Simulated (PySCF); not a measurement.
# C₃H₇Ga: NMR shifts at several levels of theory, part 2 of 2

PySCF 2.14.0. Atoms count from 0. The steps go on from the part before.

### Step 9. Shielding tensors: wB97X-D/pcSseg-2

What the job is given:

```
{"job": {"kind": "nmr", "xc": "wB97X-D", "basis": "pcSseg-2", "pop": false}, "charge": 0, "multiplicity": 1}
C     -1.118682     0.938532    -0.077362
C     -0.736143    -0.133202     0.666028
C      0.048730    -1.274897     0.172610
Ga     1.481378     0.140409     0.042786
H     -1.053310     0.930982    -1.170098
H     -1.583316     1.809337     0.389863
H     -0.855872    -0.054672     1.754659
H     -0.211448    -1.622034    -0.834974
H      0.167319    -2.096024     0.885634
H      2.180872     0.652651     1.344163
H      1.718635     0.683154    -1.404010
```

Level: GIAO wB97X-D/pcSseg-2 NMR shielding, non-relativistic, gas phase.

What it wrote:

```text
coarse grid: 40264 points
cycle   1  E = -2043.3810320807  dE = -2.387e-01  |g| = 1.042e+00  |ddm| = 2.167e+00
cycle   2  E = -2043.3554224236  dE =  2.561e-02  |g| = 1.239e+00  |ddm| = 5.955e-01
cycle   3  E = -2043.4496642434  dE = -9.424e-02  |g| = 9.345e-02  |ddm| = 3.189e-01
cycle   4  E = -2043.4502730600  dE = -6.088e-04  |g| = 2.468e-02  |ddm| = 4.552e-02
cycle   5  E = -2043.4504350996  dE = -1.620e-04  |g| = 4.505e-03  |ddm| = 2.134e-02
cycle   6  E = -2043.4504449087  dE = -9.809e-06  |g| = 9.784e-04  |ddm| = 8.032e-03
final grid: 84520 points
cycle   7  E = -2043.4504102653  dE = -3.750e-06  |g| = 8.032e-04  |ddm| = 4.819e-03
cycle   8  E = -2043.4504103562  dE = -9.090e-08  |g| = 6.420e-04  |ddm| = 1.008e-03
cycle   9  E = -2043.4504104542  dE = -9.803e-08  |g| = 1.297e-04  |ddm| = 4.637e-04
cycle  10  E = -2043.4504104615  dE = -7.316e-09  |g| = 5.540e-05  |ddm| = 1.723e-04
cycle  11  E = -2043.4504104629  dE = -1.362e-09  |g| = 2.060e-05  |ddm| = 7.656e-05
cycle  12  E = -2043.4504104631  dE = -2.260e-10  |g| = 7.780e-06  |ddm| = 3.649e-05
converged SCF energy = -2043.4504104631

GIAO shielding tensors (ppm)
atom      isotropic    diamagn.    paramagn.     s11        s22        s33       span
  0 C       71.028     254.324    -183.296    -34.611     87.206    160.488    195.098
  1 C       41.964     252.845    -210.881    -75.600     35.351    166.140    241.740
  2 C      160.190     244.154     -83.963    132.882    161.117    186.572     53.690
  3 Ga    1578.101    2640.466   -1062.365   1374.501   1444.338   1915.463    540.962
  4 H       26.627      32.256      -5.629     21.934     24.872     33.076     11.142
  5 H       26.203      30.464      -4.261     22.871     25.101     30.639      7.768
  6 H       25.214      30.992      -5.778     22.098     25.746     27.798      5.699
  7 H       29.449      29.962      -0.513     25.229     25.932     37.184     11.955
  8 H       29.174      28.955       0.219     25.469     25.866     36.187     10.718
  9 H       27.619      28.971      -1.351     20.904     22.223     39.731     18.828
 10 H       27.435      29.403      -1.968     21.018     22.594     38.694     17.676
```

It took 39 s on 1 thread of Arm Neoverse V1, shared host; peak memory 1.2 GiB.

This run: δ C1 142.5, C0 113.4, C2 24.2, Ga3 134, H6 6.14, H5 5.15 ppm.

### Step 10. Shielding tensors: LC-wPBE/pcSseg-2

Settings changed since step 9:

```diff
@@ -1,2 +1,2 @@
-{"job": {"kind": "nmr", "xc": "wB97X-D", "basis": "pcSseg-2", "pop": false}, "charge": 0, "multiplicity": 1}
+{"job": {"kind": "nmr", "xc": "LC-wPBE", "basis": "pcSseg-2", "pop": false}, "charge": 0, "multiplicity": 1}
 C     -1.118682     0.938532    -0.077362
```

Level: GIAO LC-wPBE/pcSseg-2 NMR shielding, non-relativistic, gas phase.

What it wrote:

```text
coarse grid: 40264 points
cycle   1  E = -2043.0218087154  dE = -1.828e-01  |g| = 1.155e+00  |ddm| = 2.169e+00
cycle   2  E = -2042.9954923873  dE =  2.632e-02  |g| = 1.368e+00  |ddm| = 6.042e-01
cycle   3  E = -2043.1003877139  dE = -1.049e-01  |g| = 9.586e-02  |ddm| = 3.255e-01
cycle   4  E = -2043.1012689972  dE = -8.813e-04  |g| = 1.829e-02  |ddm| = 5.088e-02
cycle   5  E = -2043.1013724794  dE = -1.035e-04  |g| = 6.871e-03  |ddm| = 2.222e-02
cycle   6  E = -2043.1013909973  dE = -1.852e-05  |g| = 1.085e-03  |ddm| = 8.935e-03
cycle   7  E = -2043.1013916751  dE = -6.778e-07  |g| = 5.986e-04  |ddm| = 2.134e-03
final grid: 84520 points
cycle   8  E = -2043.1013552418  dE = -2.817e-07  |g| = 4.275e-04  |ddm| = 1.799e-03
cycle   9  E = -2043.1013552749  dE = -3.308e-08  |g| = 3.997e-04  |ddm| = 6.407e-04
cycle  10  E = -2043.1013553248  dE = -4.988e-08  |g| = 7.061e-05  |ddm| = 2.408e-04
cycle  11  E = -2043.1013553319  dE = -7.138e-09  |g| = 5.432e-05  |ddm| = 2.033e-04
cycle  12  E = -2043.1013553331  dE = -1.170e-09  |g| = 1.374e-05  |ddm| = 8.770e-05
cycle  13  E = -2043.1013553332  dE = -5.457e-11  |g| = 5.418e-06  |ddm| = 1.804e-05
converged SCF energy = -2043.1013553332

GIAO shielding tensors (ppm)
atom      isotropic    diamagn.    paramagn.     s11        s22        s33       span
  0 C       70.468     253.593    -183.125    -41.835     87.752    165.486    207.321
  1 C       39.855     251.618    -211.764    -86.145     33.555    172.155    258.300
  2 C      166.522     242.649     -76.127    139.631    166.349    193.585     53.954
  3 Ga    1568.692    2640.069   -1071.377   1365.642   1444.125   1896.309    530.667
  4 H       26.483      32.067      -5.584     21.736     24.743     32.970     11.234
  5 H       26.112      30.548      -4.436     22.781     24.967     30.589      7.808
  6 H       25.014      30.902      -5.888     21.888     25.673     27.481      5.593
  7 H       29.460      29.780      -0.320     25.065     26.007     37.309     12.244
  8 H       29.253      29.053       0.200     25.399     25.783     36.578     11.178
  9 H       27.608      28.917      -1.309     20.887     22.231     39.706     18.819
 10 H       27.408      29.280      -1.871     21.004     22.556     38.665     17.662
```

Wall time 55 s (1 thread of Arm Neoverse V1, shared host); peak memory 1.2 GiB.

Key values: δ C1 148.4, C0 117.8, C2 21.8, Ga3 142, H6 6.30, H5 5.20 ppm.

### Step 11. Shielding tensors: PBE0/6-31G

Settings changed since step 10:

```diff
@@ -1,2 +1,2 @@
-{"job": {"kind": "nmr", "xc": "LC-wPBE", "basis": "pcSseg-2", "pop": false}, "charge": 0, "multiplicity": 1}
+{"job": {"kind": "nmr", "xc": "PBE0", "basis": "6-31G", "pop": true}, "charge": 0, "multiplicity": 1}
 C     -1.118682     0.938532    -0.077362
```

Level: GIAO PBE0/6-31G NMR shielding, non-relativistic, gas phase.

What it wrote:

```text
coarse grid: 40264 points
cycle   1  E = -2042.5369169277  dE = -2.419e-01  |g| = 3.182e-01  |ddm| = 2.940e+00
cycle   2  E = -2042.5259712233  dE =  1.095e-02  |g| = 3.712e-01  |ddm| = 6.838e-01
cycle   3  E = -2042.5660990175  dE = -4.013e-02  |g| = 2.284e-02  |ddm| = 4.125e-01
cycle   4  E = -2042.5662607470  dE = -1.617e-04  |g| = 8.620e-03  |ddm| = 4.131e-02
cycle   5  E = -2042.5662717113  dE = -1.096e-05  |g| = 3.416e-03  |ddm| = 9.246e-03
cycle   6  E = -2042.5662745735  dE = -2.862e-06  |g| = 1.072e-03  |ddm| = 4.035e-03
final grid: 84520 points
cycle   7  E = -2042.5662934357  dE =  5.126e-07  |g| = 1.745e-03  |ddm| = 2.941e-03
cycle   8  E = -2042.5662918237  dE =  1.612e-06  |g| = 2.960e-03  |ddm| = 4.700e-03
cycle   9  E = -2042.5662942396  dE = -2.416e-06  |g| = 1.443e-04  |ddm| = 3.029e-03
cycle  10  E = -2042.5662942425  dE = -2.854e-09  |g| = 3.717e-06  |ddm| = 8.918e-05
cycle  11  E = -2042.5662942425  dE = -1.182e-11  |g| = 2.347e-06  |ddm| = 7.000e-06
converged SCF energy = -2042.5662942425

GIAO shielding tensors (ppm)
atom      isotropic    diamagn.    paramagn.     s11        s22        s33       span
  0 C       95.859     257.224    -161.364      4.462    107.176    175.940    171.478
  1 C       75.801     256.830    -181.029    -24.337     67.468    184.272    208.609
  2 C      174.676     251.705     -77.029    147.360    177.456    199.212     51.851
  3 Ga    1891.421    2634.071    -742.650   1737.871   1777.489   2158.903    421.033
  4 H       27.498      31.567      -4.069     22.839     25.735     33.920     11.081
  5 H       27.344      30.106      -2.762     23.947     26.225     31.861      7.914
  6 H       26.564      31.297      -4.733     23.676     26.201     29.815      6.139
  7 H       30.329      30.867      -0.538     26.174     26.334     38.478     12.304
  8 H       30.389      30.636      -0.247     26.236     27.127     37.804     11.568
  9 H       28.295      29.360      -1.065     21.351     23.293     40.241     18.890
 10 H       28.171      29.604      -1.434     21.548     23.663     39.302     17.755
```

Run time: 5.3 s. Hardware: 1 thread of Arm Neoverse V1, shared host; peak memory 0.48 GiB.

Key values: δ C1 123.7, C0 103.7, C2 24.9, Ga3 151, H6 6.05, H5 5.27 ppm.

### Step 12. Comparing the runs: NMR shifts

Shifts (ppm) of some atoms, chosen among heavy atoms and hydrogens apart, means over like atoms, with basis size and wall time:

| run | C1 | C0 | C2 | H6 | H4 | H9 | Ga3 | functions | time |
| --- | --- | --- | --- | --- | --- | --- | --- | --- | --- |
| PBE0/pcSseg-2 | 139.6 | 112.1 | 25.6 | 6.15 | 4.72 | 3.80 | 123 | 269 | 28 s |
| mPW1PW91/pcSseg-2 | 139.8 | 112.2 | 25.7 | 6.13 | 4.71 | 3.80 | 120 | 269 | 28 s |
| WP04/pcSseg-2 | 140.0 | 110.5 | 27.2 | 5.84 | 4.51 | 3.31 | 92 | 269 | 29 s |
| B97-2/pcSseg-2 | 136.6 | 109.3 | 25.6 | 6.08 | 4.68 | 3.76 | 117 | 269 | 28 s |
| BHandHLYP/pcSseg-2 | 142.9 | 111.8 | 22.1 | 6.10 | 4.67 | 3.63 | 110 | 269 | 27 s |
| CAM-B3LYP/pcSseg-2 | 144.6 | 113.7 | 24.0 | 6.14 | 4.69 | 3.83 | 136 | 269 | 40 s |
| wB97X-D/pcSseg-2 | 142.5 | 113.4 | 24.2 | 6.14 | 4.73 | 3.83 | 134 | 269 | 39 s |
| LC-wPBE/pcSseg-2 | 148.4 | 117.8 | 21.8 | 6.30 | 4.83 | 3.81 | 142 | 269 | 55 s |
| PBE0/6-31G | 123.7 | 103.7 | 24.9 | 6.05 | 5.11 | 4.38 | 151 | 68 | 5.3 s |

### Step 13. Outcome

What follows sums up all 2 parts.

| quantity | value |
| --- | --- |
| point group | C1 |
| rotational constants (main isotopes) | 8.86, 3.61, 2.93 GHz |
| ¹³C shifts against TMS (PBE0/pcSseg-2) | 139.6, 112.1, 25.6 ppm |
| ¹H shifts against TMS (PBE0/pcSseg-2, means over atoms taken as alike) | 6.15, 5.14, 4.72, 3.80, 2.12 ppm |
| ⁷¹Ga shifts against GaH4- (PBE0/pcSseg-2) | 123 ppm |
| range of the shift of Ga3 | 92 to 151 ppm |

**Reading.** Single values in the summary come from the first sound run of each kind (PBE0/pcSseg-2), which need not be the best level. The start of the PBE0/def2-SVP relaxation was shaken at random by about 0.01 Å, so part of the energy gained, and of the first lengths quoted, undoes that. The optimisation took 33 steps and gained 0.422 eV; among the close pairs (by a distance rule), C1–Ga3 changed most, from 2.866 to 2.320 Å. The frame itself reshapes: C1···Ga3 goes from 2.87 to 2.32 Å. C1 (alkene CH) lies farthest downfield among carbon, at 139.6 ppm; as expected for a trigonal carbon in a double bond. The most deshielded hydrogen is H6 (hydrogen on an alkene CH), at 6.15 ppm: a vinylic proton, deshielded by the sp2 carbon and the C=C anisotropy. At PBE0/pcSseg-2: The widest tensor belongs to Ga3: span 541 ppm, with a paramagnetic part of -1045 ppm. In ppm, Ga3 moves most: its shift spreads over 59 ppm, from 92 (WP04/pcSseg-2) to 151 (PBE0/6-31G). Spin-orbit coupling is left out, which matters for shieldings and couplings at and beside the heavy atoms.
